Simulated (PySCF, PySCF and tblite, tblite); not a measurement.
# C₅H₆O₂: a path driven as rotation about a bond, and NMR exchange, part 2 of 2

PySCF and tblite. Atoms count from 0. The steps go on from the part before.

### 8 Shieldings, saddle of leg 1: PBE0/pcSseg-1

Job settings and geometry (Å):

```
{"job": {"kind": "nmr", "xc": "PBE0", "basis": "pcSseg-1", "pop": false}, "charge": 0, "multiplicity": 1}
C     -1.305204    -1.270620    -0.512864
C     -0.978946    -0.392345     0.417826
C     -0.200734     0.831744     0.147894
O     -0.897564     1.988070     0.096748
C      1.134388     0.856008    -0.043495
C      1.980955    -0.310379     0.068213
O      1.643800    -1.424390     0.399286
H     -0.970939    -1.163522    -1.531059
H     -1.896596    -2.140361    -0.286372
H     -1.317311    -0.504596     1.441009
H     -1.840387     1.824083     0.230508
H      1.606347     1.802479    -0.257801
H      3.042191    -0.096172    -0.169894
```

The log of the run:

```text
coarse grid: 11328 points
cycle   1  E = -343.8605716612  dE =  1.197e+00  |g| = 9.399e-01  |ddm| = 3.334e+00
cycle   2  E = -343.3371804890  dE =  5.234e-01  |g| = 1.841e+00  |ddm| = 2.965e+00
cycle   3  E = -344.0227171710  dE = -6.855e-01  |g| = 2.746e-01  |ddm| = 2.411e+00
cycle   4  E = -344.0367339412  dE = -1.402e-02  |g| = 1.005e-01  |ddm| = 2.888e-01
cycle   5  E = -344.0382796519  dE = -1.546e-03  |g| = 3.152e-02  |ddm| = 8.033e-02
cycle   6  E = -344.0384867259  dE = -2.071e-04  |g| = 8.387e-03  |ddm| = 2.948e-02
cycle   7  E = -344.0384997341  dE = -1.301e-05  |g| = 3.418e-03  |ddm| = 8.620e-03
cycle   8  E = -344.0385021871  dE = -2.453e-06  |g| = 1.122e-03  |ddm| = 3.421e-03
final grid: 110688 points
cycle   9  E = -344.1007230259  dE = -1.195e-05  |g| = 1.295e-02  |ddm| = 2.500e-02
cycle  10  E = -344.1006449707  dE =  7.806e-05  |g| = 2.410e-02  |ddm| = 2.711e-02
cycle  11  E = -344.1007547261  dE = -1.098e-04  |g| = 2.504e-03  |ddm| = 1.951e-02
cycle  12  E = -344.1007560353  dE = -1.309e-06  |g| = 4.222e-04  |ddm| = 2.313e-03
cycle  13  E = -344.1007560628  dE = -2.753e-08  |g| = 1.401e-04  |ddm| = 3.338e-04
cycle  14  E = -344.1007560665  dE = -3.676e-09  |g| = 4.090e-05  |ddm| = 1.306e-04
cycle  15  E = -344.1007560669  dE = -3.751e-10  |g| = 1.448e-05  |ddm| = 4.606e-05
converged SCF energy = -344.1007560669

GIAO shielding tensors (ppm)
atom      isotropic    diamagn.    paramagn.     s11        s22        s33       span
  0 C       51.977     254.573    -202.596    -64.611     53.568    166.975    231.586
  1 C       47.240     258.304    -211.064    -71.262     64.542    148.440    219.702
  2 C       10.338     255.139    -244.802    -87.971      8.319    110.665    198.636
  3 O      158.982     388.191    -229.210     60.086    197.694    219.165    159.079
  4 C       78.560     259.884    -181.324     -3.346    100.839    138.188    141.534
  5 C       -4.636     243.470    -248.106    -98.318    -16.451    100.861    199.179
  6 O     -319.039     406.025    -725.065   -958.637   -387.161    388.680   1347.318
  7 H       25.861      31.796      -5.935     21.727     26.044     29.811      8.084
  8 H       25.746      29.547      -3.801     22.682     25.890     28.664      5.982
  9 H       25.057      31.210      -6.153     23.633     24.697     26.841      3.208
 10 H       27.412      31.887      -4.475     22.052     26.528     33.656     11.603
 11 H       25.892      32.219      -6.327     22.639     25.322     29.714      7.076
 12 H       21.836      26.544      -4.708     19.743     21.331     24.433      4.691
```

Wall time 12 s (1 thread of AMD EPYC 7B13, shared host); peak memory 0.73 GiB.

This run: HOMO -6.87 eV, LUMO -1.42 eV; dipole 3.16 D.

### 9 Shieldings, end: PBE0/pcSseg-1

Job settings and geometry (Å):

```
{"job": {"kind": "nmr", "xc": "PBE0", "basis": "pcSseg-1", "pop": false}, "charge": 0, "multiplicity": 1}
C     -1.101193    -1.519396    -0.160221
C     -1.274230    -0.227520     0.103910
C     -0.263428     0.810220     0.223235
O     -0.732563     2.030044     0.584418
C      1.085650     0.777119     0.024811
C      1.986196    -0.272351    -0.370203
O      1.761341    -1.443393    -0.593062
H     -0.126950    -1.941893    -0.330073
H     -1.948999    -2.181792    -0.215328
H     -2.286195     0.138938     0.266830
H     -1.690405     2.011863     0.712783
H      1.564377     1.734410     0.187554
H      3.024058     0.103398    -0.468206
```

The log of the run:

```text
coarse grid: 11328 points
cycle   1  E = -343.8752985259  dE =  1.191e+00  |g| = 9.210e-01  |ddm| = 3.411e+00
cycle   2  E = -343.3855276061  dE =  4.898e-01  |g| = 1.784e+00  |ddm| = 3.226e+00
cycle   3  E = -344.0279647011  dE = -6.424e-01  |g| = 2.819e-01  |ddm| = 2.653e+00
cycle   4  E = -344.0431558594  dE = -1.519e-02  |g| = 9.541e-02  |ddm| = 3.286e-01
cycle   5  E = -344.0445576041  dE = -1.402e-03  |g| = 3.170e-02  |ddm| = 9.135e-02
cycle   6  E = -344.0447689497  dE = -2.113e-04  |g| = 8.343e-03  |ddm| = 3.073e-02
cycle   7  E = -344.0447822174  dE = -1.327e-05  |g| = 3.550e-03  |ddm| = 8.859e-03
cycle   8  E = -344.0447850008  dE = -2.783e-06  |g| = 1.019e-03  |ddm| = 3.712e-03
final grid: 110688 points
cycle   9  E = -344.1058700956  dE = -1.586e-05  |g| = 1.303e-02  |ddm| = 3.384e-02
cycle  10  E = -344.1057856054  dE =  8.449e-05  |g| = 2.471e-02  |ddm| = 3.115e-02
cycle  11  E = -344.1059025110  dE = -1.169e-04  |g| = 2.473e-03  |ddm| = 2.325e-02
cycle  12  E = -344.1059037825  dE = -1.271e-06  |g| = 4.226e-04  |ddm| = 2.500e-03
cycle  13  E = -344.1059038109  dE = -2.839e-08  |g| = 1.391e-04  |ddm| = 4.084e-04
cycle  14  E = -344.1059038147  dE = -3.836e-09  |g| = 4.665e-05  |ddm| = 1.489e-04
cycle  15  E = -344.1059038152  dE = -4.995e-10  |g| = 1.699e-05  |ddm| = 5.975e-05
converged SCF energy = -344.1059038152

GIAO shielding tensors (ppm)
atom      isotropic    diamagn.    paramagn.     s11        s22        s33       span
  0 C       42.598     256.764    -214.166    -85.488     39.135    174.146    259.634
  1 C       51.570     257.925    -206.355    -52.006     75.572    131.145    183.152
  2 C       15.598     254.166    -238.569    -76.503     15.482    107.813    184.316
  3 O      169.755     390.050    -220.295    105.187    179.420    224.659    119.472
  4 C       77.128     260.164    -183.036     -8.500    104.790    135.092    143.592
  5 C       -2.993     243.633    -246.625    -98.394    -12.946    102.362    200.756
  6 O     -290.497     404.960    -695.457   -854.349   -359.836    342.695   1197.044
  7 H       22.036      31.608      -9.571     18.647     22.993     24.468      5.822
  8 H       25.262      28.949      -3.687     21.831     25.123     28.832      7.000
  9 H       25.764      32.107      -6.343     23.353     24.291     29.648      6.295
 10 H       27.112      32.597      -5.486     20.791     26.120     34.424     13.634
 11 H       25.730      31.830      -6.100     23.019     24.109     30.062      7.044
 12 H       22.014      26.237      -4.223     19.166     22.235     24.642      5.477
```

It took 11 s on 1 thread of AMD EPYC 7B13, shared host; peak memory 0.73 GiB.

In short: HOMO -6.94 eV, LUMO -2.09 eV; dipole 3.61 D.

### 10 Barriers, rates and exchange

Job settings and geometry (Å):

```
{"job": {"smiles": "C=CC(O)=CC=O", "charge": 0, "mult": 1, "motion": "rotation", "what": "diene or enone", "atoms": [1, 2], "drives": [{"terms": [["t", [0, 1, 2, 3], 0.25], ["t", [0, 1, 2, 4], 0.25], ["t", [9, 1, 2, 3], 0.25], ["t", [9, 1, 2, 4], 0.25]], "by": 180, "n": 12}], "study": "path", "level": {"kind": "nmr", "xc": "PBE0", "basis": "pcSseg-1"}, "fields": [60, 700, 900], "first": 0, "seed": 583, "kind": "path"}, "charge": 0, "multiplicity": 1}
C     -1.965657    -0.969108    -0.265418
C     -0.700707    -0.677654     0.027714
C     -0.075793     0.625813    -0.138042
O     -0.821876     1.677539    -0.526702
C      1.247960     0.848121     0.086069
C      2.225675    -0.122772     0.511813
O      2.059461    -1.305087     0.725630
H     -2.676595    -0.263402    -0.673275
H     -2.350235    -1.962098    -0.114307
H     -0.039528    -1.439353     0.412410
H     -1.743115     1.410223    -0.642937
H      1.604924     1.855996    -0.065819
H      3.231098     0.322267     0.645136
```

The log of the run:

```text
stationary points (kcal/mol above the start)
  n  kind          group   xTB      DFT    lowest mode
  0  minimum      C1       0.00     0.00      28.0
  1  saddle       C1       4.60     6.90     -99.5
  2  minimum      C1       3.70     3.77      41.1

GFN2-xTB energies: T/K, barrier G, reaction G (kcal/mol), k forward, k back (1/s)
 150.00     4.51     3.84   8.46e+05   3.38e+11
 200.00     4.60     3.88   3.88e+07   6.74e+11
 250.00     4.71     3.92   3.98e+08   1.06e+12
 298.15     4.82     3.96   1.82e+09   1.47e+12
 350.00     4.94     4.01   5.97e+09   1.91e+12
 400.00     5.07     4.06   1.41e+10   2.34e+12
 500.00     5.34     4.16   4.82e+10   3.18e+12

PBE0/pcSseg-1 + D3(BJ) energies: T/K, barrier G, reaction G (kcal/mol), k forward, k back (1/s)
 150.00     6.81     3.92        380   1.94e+08
 200.00     6.90     3.95    1.2e+05    2.5e+09
 250.00     7.01     3.99    3.9e+06   1.21e+10
 298.15     7.12     4.04   3.78e+07   3.43e+10
 350.00     7.24     4.08    2.2e+08   7.79e+10
 400.00     7.37     4.13   7.86e+08   1.42e+11
 500.00     7.64     4.23   4.77e+09   3.38e+11
```

Barriers by level (kcal/mol; entropies in cal/(mol K)). Zero-point and thermal terms come from xTB in every row. ΔG‡ leaves symmetry out; the rate counts one path; effective ΔG‡, where given, is the barrier that would give that rate by Eyring's equation alone:

| level | ΔE‡ | with zero-point | ΔH‡ | ΔS‡ | ΔG‡ (298 K) | ΔE of reaction | k at 298 K (1/s) | effective ΔG‡ |
| --- | --- | --- | --- | --- | --- | --- | --- | --- |
| GFN2-xTB | 4.60 | 4.29 | 3.89 | -3.1 | 4.82 | 3.70 | 1.8e+09 | 4.82 |
| PBE0/pcSseg-1 + D3(BJ) | 6.90 | 6.59 | 6.19 | -3.1 | 7.12 | 3.77 | 3.8e+07 | 7.12 |

Sites that the driver pairs across this motion, and where their lines would merge (no couplings; faster rotations or exchange between molecules can average them sooner):

| nucleus | sites: shielding (ppm) | proton frequency (MHz) | spread (Hz) | coalescence (K) | lines at 298 K |
| --- | --- | --- | --- | --- | --- |
| ¹³C | C0: 63.7; C0 (end): 42.6 | 900 | 4773 | not given | – |
| ¹⁷O | O3: 205.7; O3 (end): 169.8 | 900 | 4382 | not given | – |
| ¹H | H7: 26.10; H7 (end): 22.04 | 900 | 3658 | not given | – |
| ¹H | H9: 22.92; H9 (end): 25.76 | 900 | 2561 | not given | – |
| ¹⁷O | O6: -308.4; O6 (end): -290.5 | 900 | 2184 | not given | – |
| ¹³C | C1: 45.8; C1 (end): 51.6 | 900 | 1300 | not given | – |
| ¹H | H10: 26.10; H10 (end): 27.11 | 900 | 913 | not given | – |
| ¹³C | C5: -6.2; C5 (end): -3.0 | 900 | 733 | not given | – |

A dash: the driver gave no coalescence for this row (it judged the minor form too scarce).

Rows that set an atom against itself at the end compare its shielding in the two forms.

Lines of quadrupolar nuclei are broad, so their coalescence could hardly be seen.

### 11 Outcome

What follows sums up all 2 parts.

```
                        quantity                             value
barrier (PBE0/pcSseg-1 + D3(BJ))  ΔE‡ 6.9, ΔG‡(298 K) 7.1 kcal/mol
              barrier (GFN2-xTB)                  ΔE‡ 4.6 kcal/mol
                   rate at 298 K                       3.8e+07 s⁻¹
                 end of the path       3.8 kcal/mol from the start
```

What this shows: DFT puts the top 6.9 kcal/mol above the start (xTB: 4.6); the rate from the DFT barrier is 3.8e+07 s⁻¹ at 298 K. An error of 1.4 kcal/mol changes that rate tenfold. It was not proven that each saddle links the two ends.
